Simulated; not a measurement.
**BeSnSb2 (II-IV-V2 ordering on zincblende lattice): testing the settings of optics runs**

Aim: run 4 optics inputs for BeSnSb2 (II-IV-V2 ordering on zincblende lattice) as typed, and read from each log whether it ends well.

Program: an electronic-structure code. Level of theory: plane waves, PAW; the settings change from run to run, as each input shows. These are calculated values, not measurements.

## (1) The system as given

Symmetry: R3m, No. 160, trigonal system. Conventional cell: a = 4.290 Å, b = 4.290 Å, c = 21.324 Å, α = 90.00°, β = 90.00°, γ = 120.00°. Be (site symmetry 3m) is surrounded by 4 Sb at 2.51 to 2.53 Å. Sn (site symmetry 3m) has 4 Sb at 2.80 to 2.82 Å as nearest neighbours. Sb (site symmetry 3m) is surrounded by 3 Be at 2.51 Å and 1 Sn at 2.80 Å. Sb (site symmetry 3m) is surrounded by 1 Be at 2.53 Å and 3 Sn at 2.82 Å.

As a file:

```cif
data_structure
_symmetry_space_group_name_H-M 'R3m:H'
_symmetry_Int_Tables_number 160
_cell_length_a 4.2904
_cell_length_b 4.2904
_cell_length_c 21.3244
_cell_angle_alpha 90.000
_cell_angle_beta 90.000
_cell_angle_gamma 120.000
_cell_volume 339.95
loop_
_atom_site_label
_atom_site_type_symbol
_atom_site_symmetry_multiplicity
_atom_site_Wyckoff_symbol
_atom_site_fract_x
_atom_site_fract_y
_atom_site_fract_z
_atom_site_occupancy
Be1 Be 3 a 0.66667 0.33333 0.32578 1
Sn1 Sn 3 a 0.33333 0.66667 0.17429 1
Sb1 Sb 3 a 0.33333 0.66667 0.30555 1
Sb2 Sb 3 a 0.00000 0.00000 0.11105 1
```

Cell and atoms come from an earlier r2SCAN relaxation. No run includes spin-orbit coupling, which matters for Sb, Sn.

For scale, an earlier run with the standard settings (PBE, 6×6×6, gaussian width 0.1 eV, scissors 0 eV) gave tallest peak of ε₂: 27.8 at 2.80 eV.

## (2) Input 1

Input file input.yaml:

```yaml
crystal:
  lattice:
    - [2.1452239955, 1.2385456513, 7.1081462238]
    - [-2.1452239955, 1.2385456513, 7.1081462238]
    - [0.0, -2.4770913026, 7.1081462238]
  atoms:
    - { symbol: Be, position: [1.0075511579, 0.0075511579, 0.0075511579] }
    - { symbol: Sn, position: [0.4923787342, 0.4923787342, 0.4923787342] }
    - { symbol: Sb, position: [0.3611170293, 0.3611170293, 0.3611170293] }
    - { symbol: Sb, position: [0.8889530785, 0.8889530785, 0.8889530785] }
kpoints:
  mp_grid: { grid: [4, 4, 4] }
hamiltonian:
  xc: pbe
scf:
  occupations: { method: fermi_dirac, width: 0.02 }
output:
  optics:
    e_range: [0.5, 6]
    de: 40
    sigma: 0.4
    scissors: 0
    scheme: gaussian
    drude_damping: 0.1
    bands: { spectra_wanted_up_to: 6 }
```

Started as:

```console
$ dft run input.yaml --threads 4 --pin off --max-ram 3686MiB --backend cpu --events-out ev --progress --plain --runs-dir out
```

Standard output:

```text
Warning: RAYON_NUM_THREADS=4 ignored (pool sized by the plan → 4); use --threads N
basis.fft_grid_basis auto: the FFT boxes are laid along the combinations [[1, 0, -1], [0, 1, -1], [0, 0, 1]] of the cell's own vectors, 4.290, 4.290 and 7.527 Å long. The dense box has 30×30×54 points. Along the cell's own vectors, as sized, it would have 54×54×54, 3.24 times as many. Of the 6 symmetry operations that the crystal satisfies within crystal.symmetry.tolerance (time reversal apart; of a slab, those that keep its plane) the dense box along the cell's own vectors carries 6, and the one as laid loses 4 of those. basis.fft_grid_basis: typed keeps the cell's own vectors: state it where this run's energies or levels are differenced outside the engine with another run's, or held beside a run that keeps those vectors.
Engine: dft, aarch64-unknown-linux-gnu
Pseudopotentials: kind: paw
Pseudopotential: Be, paw, valence charge 2, recommended cutoff 420 eV (normal), Be.paw
Pseudopotential: Sn, paw, valence charge 14, recommended cutoff 420 eV (normal), Sn.paw
Pseudopotential: Sb, paw, valence charge 15, recommended cutoff 420 eV (normal), Sb.paw
Functional definition: PBE
  parameter kappa = 0.804
  parameter beta = 0.06672455060314922
  exchange = pbe_x(kappa = kappa, mu = beta*pi^2/3)
  correlation = pbe_c(beta = beta)
Crystal: 4 atoms, lattice volume = 113.316 Å³
Basis set: ecut = 420 eV, 2225 PW (Γ), FFT grids on a1−a3, a2−a3, a3
Bands: 28, of which v1, the nominal top of the filled ones, is band 23 counted from 1 (22 counted from 0)
Symmetry: 6 space group operations
Space group: R3m (ITA 160), of the structure as read, at distance tolerance 4.8e-5 Å
k-points: 13 of 64 (time reversal used)
Non-local potential: Be, projectors of the file, l = 0: 2, l = 1: 2, l = 2: 1
Non-local potential: Sn, projectors of the file, l = 0: 2, l = 1: 2, l = 2: 2, l = 3: 2
Non-local potential: Sb, projectors of the file, l = 0: 2, l = 1: 2, l = 2: 2, l = 3: 2
PAW form: soft (Blöchl's): semilocal exchange-correlation on the pseudo side does not see the compensation charge
PAW one-centre angular grid: Be, 110 points (default); XC on 64 Gauss nodes
PAW one-centre angular grid: Sn, 590 points (default); XC on 64 Gauss nodes
PAW one-centre angular grid: Sb, 590 points (default); XC on 64 Gauss nodes
Initial density: superposition of atomic densities (neutral atoms: chi_scale 0, normalization atom), corrected by the library's trained network
Initial wavefunctions: pseudopotential atomic-orbital guess
Functional: x = pbe(κ = 0.804, μ = 0.2195149727645171), c = pbe(β = 0.06672455060314922)
SCF iter   1: F=—  HF=-19085.523439 eV  |F-HF|=—  |Δ(HF+E_count)|=         —  Δρ=1.98e-3  dr2=2.16e-2  ethr=1.77e-3  ⟨swp⟩=7.8  Hψ=1789  notcnv=0
preconditioner: auto → LDOS  [insulator: Δε(μ)=0.205 eV  Ē_g=7.651 eV  σ=0.020 eV  W_gap=0.75  n_scr=28 (ndim 8)  ℏωp=14.0 eV  f_vac=0.028  D(μ)=1.18/eV (n_scr^D=2)  ε∞_Penn≈4.3  β→1.0]
SCF iter   2: F=—  HF=-19085.522200 eV  |F-HF|=—  |Δ(HF+E_count)|=   1.24e-3  Δρ=2.31e-3  dr2=2.02e-2  ethr=4.69e-5  ⟨swp⟩=3.3  Hψ=817  notcnv=0  defer=11
SCF iter   3: F=—  HF=-19085.517390 eV  |F-HF|=—  |Δ(HF+E_count)|=   4.81e-3  Δρ=4.97e-4  dr2=7.93e-4  ethr=4.38e-5  ⟨swp⟩=3.0  Hψ=685  notcnv=0  defer=11
SCF iter   4: F=—  HF=-19085.517261 eV  |F-HF|=—  |Δ(HF+E_count)|=   1.29e-4  Δρ=2.83e-4  dr2=1.75e-4  ethr=1.72e-6  ⟨swp⟩=2.0  Hψ=689  notcnv=0  defer=11
SCF iter   5: F=—  HF=-19085.517205 eV  |F-HF|=—  |Δ(HF+E_count)|=   5.60e-5  Δρ=5.94e-5  dr2=4.92e-6  ethr=3.80e-7  ⟨swp⟩=2.0  Hψ=651  notcnv=0  defer=11
SCF iter   6: F=—  HF=-19085.517202 eV  |F-HF|=—  |Δ(HF+E_count)|=   2.94e-6  Δρ=2.69e-5  dr2=1.31e-6  ethr=1.07e-8  ⟨swp⟩=2.3  Hψ=644  notcnv=0  defer=11
SCF iter   7: F=—  HF=-19085.517206 eV  |F-HF|=—  |Δ(HF+E_count)|=   4.40e-6  Δρ=6.09e-6  dr2=4.60e-8  ethr=2.86e-9  ⟨swp⟩=2.0  Hψ=656  notcnv=0  defer=11
SCF iter   8: F=—  HF=-19085.517206 eV  |F-HF|=—  |Δ(HF+E_count)|=   1.27e-9  Δρ=1.08e-6  dr2=1.24e-9  ethr=1.00e-10  ⟨swp⟩=2.0  Hψ=651  notcnv=0  defer=11
SCF iter   9: F=—  HF=-19085.517206 eV  |F-HF|=—  |Δ(HF+E_count)|=  9.09e-10  Δρ=3.47e-7  dr2=1.57e-10  ethr=2.70e-12  ⟨swp⟩=2.0  Hψ=652  notcnv=0  defer=11
SCF iter  10: F=-19085.517206 eV  HF=-19085.517206 eV  |F-HF|=1.09e-11  |Δ(HF+E_count)|=  2.18e-11  Δρ=6.45e-8  dr2=4.02e-12  ethr=1.00e-12  ⟨swp⟩=6.2  Hψ=1400  notcnv=0
SCF 1 converged in 10 iterations: F = -19085.517206 eV  dr2 = 4.02e-12
NSCF: frozen V_eff on 13 k-points
Optics k sum: 0 of 13 k-points
[...]
SCF converged after 10 iterations
Free energy (F): -19085.517206 eV
Harris-Foulkes:  -19085.517206 eV  (|F-HF|=1.09e-11)
Internal energy: -19085.515788 eV  (E = F + TS)
E sigma→0 (E₀):  -19085.516497 eV
Entropy (-TS):   -0.001418 eV (-0.354 meV/atom)
Fermi energy:    7.647550 eV
--- Per-component energies (eV) ---
  E_band       = -512.855947
  E_kinetic    = 619.891294
  E_local      = -4803.789920  (includes V_loc(G=0)·N_el)
  E_nonlocal   = 698.925352
  E_hartree    = 2315.848435
  E_xc         = -677.148942
  E_vxc        = -306.883259  (∫ρ·V_xc dr)
  E_paw        = -13350.620600  (= ΣΔE_a)
  E_vpaw       = -1352.696255  (= ΣTr[D̂ρ^β])
  E_aug_tail   = -0.000004  (compensation charges beyond the density's cutoff)
  E_ewald      = -3888.621402
  E_smearing   = -0.001418  (= −TS)
  E_closure    = -0.000000  (closes the sum)
  Σ components = -19085.517206   (vs F -19085.517206, Δ=0.00e0)
--- Band table (eV; the first three rows and the last of 13) ---
  k-point 0: bands = ["-21.2978", "-21.2978", "-21.2566", "-21.2566", "-21.2549", "-20.7841", "-20.7144", "-20.7144", "-20.5839", "-20.5839", "-14.0112", "-14.0112", "-13.9975", "-13.9729", "-13.9729", "-3.8438", "-1.6755", "1.0446", "6.5609", "6.5609", "7.3750", "7.7787", "7.9085", "7.9085", "10.0209", "10.0209", "10.0806", "10.3665"]
  k-point 1: bands = ["-21.2974", "-21.2953", "-21.2571", "-21.2564", "-21.2536", "-20.7829", "-20.7153", "-20.7147", "-20.5834", "-20.5810", "-14.0191", "-14.0048", "-13.9920", "-13.9767", "-13.9736", "-3.2594", "-1.4065", "1.2152", "4.0655", "5.1523", "5.9299", "6.3992", "6.7701", "9.2102", "9.7881", "10.6442", "11.4647", "11.9165"]
  k-point 2: bands = ["-21.2970", "-21.2929", "-21.2577", "-21.2561", "-21.2522", "-20.7817", "-20.7161", "-20.7149", "-20.5829", "-20.5781", "-14.0268", "-13.9991", "-13.9877", "-13.9796", "-13.9737", "-2.0565", "-1.5565", "0.8542", "3.3598", "4.2266", "4.6654", "5.4724", "6.1169", "9.1495", "10.0258", "10.7351", "11.5097", "12.1302"]
  k-point 12: bands = ["-21.2978", "-21.2978", "-21.2566", "-21.2566", "-21.2549", "-20.7841", "-20.7144", "-20.7144", "-20.5839", "-20.5839", "-14.0112", "-14.0112", "-13.9974", "-13.9728", "-13.9728", "-3.6270", "-2.3564", "2.8264", "4.2645", "6.8588", "6.8588", "7.2971", "7.2971", "8.8152", "9.9025", "10.6576", "10.6576", "11.8658"]
```

Run time: 32 s. Hardware: 4 threads of Arm Neoverse V1, shared host; peak memory 0.69 GiB.

Diagnosis: The run ended without an error, but left no usable result. The energy step is wider than the whole range. Fix: take a step of about 0.05 eV.

## (3) Input 2

input.yaml: that of step 2 with these lines changed.

```diff
@@ -13,3 +13,3 @@
 hamiltonian:
-  xc: pbe
+  xc: pbesol
 scf:
@@ -18,5 +18,5 @@
   optics:
-    e_range: [0.5, 6]
-    de: 40
-    sigma: 0.4
+    e_range: [0, 10]
+    de: 0.05
+    sigma: 0.05
     scissors: 0
@@ -24,2 +24,2 @@
     drude_damping: 0.1
-    bands: { spectra_wanted_up_to: 6 }
+    bands: scf
```

Started as:

```console
$ dft run input.yaml --threads 4 --pin off --max-ram 3686MiB --backend cpu --events-out ev --progress --plain --runs-dir out
```

Standard output:

```text
Warning: RAYON_NUM_THREADS=4 ignored (pool sized by the plan → 4); use --threads N
basis.fft_grid_basis auto: the FFT boxes are laid along the combinations [[1, 0, -1], [0, 1, -1], [0, 0, 1]] of the cell's own vectors, 4.290, 4.290 and 7.527 Å long. The dense box has 30×30×54 points. Along the cell's own vectors, as sized, it would have 54×54×54, 3.24 times as many. Of the 6 symmetry operations that the crystal satisfies within crystal.symmetry.tolerance (time reversal apart; of a slab, those that keep its plane) the dense box along the cell's own vectors carries 6, and the one as laid loses 4 of those. basis.fft_grid_basis: typed keeps the cell's own vectors: state it where this run's energies or levels are differenced outside the engine with another run's, or held beside a run that keeps those vectors.
[... 5 set-up lines as earlier in the session ...]
Functional definition: PBEsol
  exchange = pbesol_x
  correlation = pbesol_c
Crystal: 4 atoms, lattice volume = 113.316 Å³
Basis set: ecut = 420 eV, 2225 PW (Γ), FFT grids on a1−a3, a2−a3, a3
Bands: 28, of which v1, the nominal top of the filled ones, is band 23 counted from 1 (22 counted from 0)
[... 2 set-up lines as earlier in the session ...]
k-points: 13 of 64 (time reversal used)
[... 4 set-up lines as earlier in the session ...]
PAW frozen core: Be, regenerated for the run's functional, and the local potential with it (the file was generated under x = pbe(κ = 0.804, μ = 0.2195149727645171), c = pbe(β = 0.06672455060314922))
PAW frozen core: Sn, regenerated for the run's functional, and the local potential with it (the file was generated under x = pbe(κ = 0.804, μ = 0.2195149727645171), c = pbe(β = 0.06672455060314922))
PAW frozen core: Sb, regenerated for the run's functional, and the local potential with it (the file was generated under x = pbe(κ = 0.804, μ = 0.2195149727645171), c = pbe(β = 0.06672455060314922))
[... 5 set-up lines as earlier in the session ...]
Functional: x = pbesol(κ = 0.804, μ = 0.12345679012345678), c = pbesol(β = 0.046)
SCF iter   1: F=—  HF=-18855.790864 eV  |F-HF|=—  |Δ(HF+E_count)|=         —  Δρ=3.09e-3  dr2=2.86e-2  ethr=1.77e-3  ⟨swp⟩=7.8  Hψ=1779  notcnv=0
preconditioner: auto → LDOS  [insulator: Δε(μ)=0.160 eV  Ē_g=7.628 eV  σ=0.020 eV  W_gap=0.75  n_scr=28 (ndim 8)  ℏωp=14.0 eV  f_vac=0.028  D(μ)=1.17/eV (n_scr^D=2)  ε∞_Penn≈4.3  β→1.0]
SCF iter   2: F=—  HF=-18855.787663 eV  |F-HF|=—  |Δ(HF+E_count)|=   3.20e-3  Δρ=2.52e-3  dr2=2.91e-2  ethr=6.22e-5  ⟨swp⟩=3.2  Hψ=816  notcnv=0  defer=10
SCF iter   3: F=—  HF=-18855.781395 eV  |F-HF|=—  |Δ(HF+E_count)|=   6.27e-3  Δρ=7.00e-4  dr2=1.87e-3  ethr=6.22e-5  ⟨swp⟩=3.1  Hψ=696  notcnv=0  defer=10
SCF iter   4: F=—  HF=-18855.781014 eV  |F-HF|=—  |Δ(HF+E_count)|=   3.81e-4  Δρ=1.70e-4  dr2=7.06e-5  ethr=4.07e-6  ⟨swp⟩=3.0  Hψ=701  notcnv=0  defer=10
SCF iter   5: F=—  HF=-18855.781000 eV  |F-HF|=—  |Δ(HF+E_count)|=   1.34e-5  Δρ=4.71e-5  dr2=4.47e-6  ethr=1.53e-7  ⟨swp⟩=2.0  Hψ=652  notcnv=0  defer=10
SCF iter   6: F=—  HF=-18855.781005 eV  |F-HF|=—  |Δ(HF+E_count)|=   4.24e-6  Δρ=1.40e-5  dr2=3.16e-7  ethr=9.71e-9  ⟨swp⟩=2.0  Hψ=634  notcnv=0  defer=10
SCF iter   7: F=—  HF=-18855.781004 eV  |F-HF|=—  |Δ(HF+E_count)|=   6.23e-8  Δρ=3.61e-6  dr2=1.63e-8  ethr=6.86e-10  ⟨swp⟩=2.0  Hψ=634  notcnv=0  defer=10
SCF iter   8: F=—  HF=-18855.781004 eV  |F-HF|=—  |Δ(HF+E_count)|=   1.75e-9  Δρ=9.70e-7  dr2=8.52e-10  ethr=3.55e-11  ⟨swp⟩=2.8  Hψ=592  notcnv=0  defer=10
SCF iter   9: F=—  HF=-18855.781004 eV  |F-HF|=—  |Δ(HF+E_count)|=  2.62e-10  Δρ=2.16e-7  dr2=4.79e-11  ethr=1.85e-12  ⟨swp⟩=2.0  Hψ=652  notcnv=0  defer=10
SCF iter  10: F=-18855.781004 eV  HF=-18855.781004 eV  |F-HF|=0.00e0  |Δ(HF+E_count)|=  1.82e-11  Δρ=4.33e-8  dr2=2.16e-12  ethr=1.00e-12  ⟨swp⟩=6.9  Hψ=1026  notcnv=0
SCF 1 converged in 10 iterations: F = -18855.781004 eV  dr2 = 2.16e-12
Optics k sum: 0 of 13 k-points
[...]
SCF converged after 10 iterations
Free energy (F): -18855.781004 eV
Harris-Foulkes:  -18855.781004 eV  (|F-HF|=0.00e0)
Internal energy: -18855.779559 eV  (E = F + TS)
E sigma→0 (E₀):  -18855.780282 eV
Entropy (-TS):   -0.001446 eV (-0.361 meV/atom)
Fermi energy:    7.520558 eV
--- Per-component energies (eV) ---
  E_band       = -517.179768
  E_kinetic    = 620.911600
  E_local      = -4809.463870  (includes V_loc(G=0)·N_el)
  E_nonlocal   = 704.267232
  E_hartree    = 2313.159406
  E_xc         = -671.645581
  E_vxc        = -308.386419  (∫ρ·V_xc dr)
  E_paw        = -13125.345025  (= ΣΔE_a)
  E_vpaw       = -1350.827108  (= ΣTr[D̂ρ^β])
  E_aug_tail   = -0.000005  (compensation charges beyond the density's cutoff)
  E_ewald      = -3888.621402
  E_core_change = 0.958085  (= ΣΔE_core)
  E_smearing   = -0.001446  (= −TS)
  E_closure    = -0.000000  (closes the sum)
  Σ components = -18855.781004   (vs F -18855.781004, Δ=0.00e0)
--- Band table (eV; the first three rows and the last of 13) ---
  k-point 0: bands = ["-21.3636", "-21.3636", "-21.3244", "-21.3244", "-21.3243", "-20.8527", "-20.7828", "-20.7828", "-20.6560", "-20.6560", "-14.0698", "-14.0698", "-14.0586", "-14.0320", "-14.0320", "-4.0013", "-1.8320", "0.8817", "6.4334", "6.4334", "7.2084", "7.6137", "7.7834", "7.7834", "9.8774", "9.8774", "9.9140", "10.2245"]
  k-point 1: bands = ["-21.3632", "-21.3611", "-21.3250", "-21.3242", "-21.3229", "-20.8515", "-20.7837", "-20.7830", "-20.6555", "-20.6531", "-14.0781", "-14.0636", "-14.0529", "-14.0357", "-14.0326", "-3.4163", "-1.5643", "1.0583", "3.9083", "5.0154", "5.7978", "6.2523", "6.6395", "9.0349", "9.6262", "10.4726", "11.3211", "11.7435"]
  k-point 2: bands = ["-21.3628", "-21.3587", "-21.3256", "-21.3239", "-21.3214", "-20.8502", "-20.7845", "-20.7833", "-20.6550", "-20.6502", "-14.0862", "-14.0581", "-14.0485", "-14.0386", "-14.0324", "-2.2108", "-1.7160", "0.6969", "3.2239", "4.0740", "4.5067", "5.3382", "5.9846", "8.9624", "9.8421", "10.5622", "11.3454", "11.9796"]
  k-point 12: bands = ["-21.3636", "-21.3636", "-21.3244", "-21.3244", "-21.3242", "-20.8527", "-20.7828", "-20.7828", "-20.6560", "-20.6560", "-14.0698", "-14.0698", "-14.0585", "-14.0320", "-14.0320", "-3.7837", "-2.5154", "2.6589", "4.1172", "6.7315", "6.7315", "7.1691", "7.1691", "8.6236", "9.7505", "10.5156", "10.5156", "11.6950"]
```

Run time: 24 s. Hardware: 4 threads of Arm Neoverse V1, shared host; peak memory 0.96 GiB.

From the head of optics.tsv:

```
# eps2_relative_error = 0.0075
# drude_weight_relative_error = 0.1066
# drude_damping_ev = 1e-1
# drude_plasma_energy_squared_ev2(xx yy zz xy xz yz) = 2.237370 2.237370 2.257565 0.000000 0.000000 0.000000
# drude_plasma_energy_ev(xx yy zz) = 1.495784 1.495784 1.502519
# f_sum_n_eff(xx yy zz) = 13.433918 13.433918 14.626915 of n_electrons = 46.000000
# n_bands = 28
# valid_up_to_ev = 2.388051
```

The dielectric function from optics.tsv (yy equals xx), one row in 3 (narrow peaks fall between the rows), cut at 2.4 eV, above which the bands summed leave lines out:

```csv
E (eV),ε₂ xx,ε₂ zz,ε₁ xx,ε₁ zz
0.05,370.61,363.64,-147.28,-150.59
0.20,29.52,25.76,-26.18,-17.29
0.35,7.69,7.03,-3.13,8.80
0.50,3.63,3.85,9.56,19.53
0.65,3.37,5.71,14.12,25.73
0.80,4.50,7.71,19.29,28.16
0.95,13.08,11.15,18.08,30.95
1.10,11.69,18.08,13.09,34.06
1.25,10.23,29.60,11.35,23.36
1.40,8.44,25.48,11.11,15.15
1.55,7.38,21.57,11.60,12.10
1.70,6.79,18.38,12.63,11.24
1.85,6.90,16.10,14.25,11.79
2.00,8.09,15.04,14.70,13.38
2.15,9.22,15.01,16.34,15.78
2.30,10.79,17.50,16.50,18.16
```

(Part 1 of 2 ends here.)
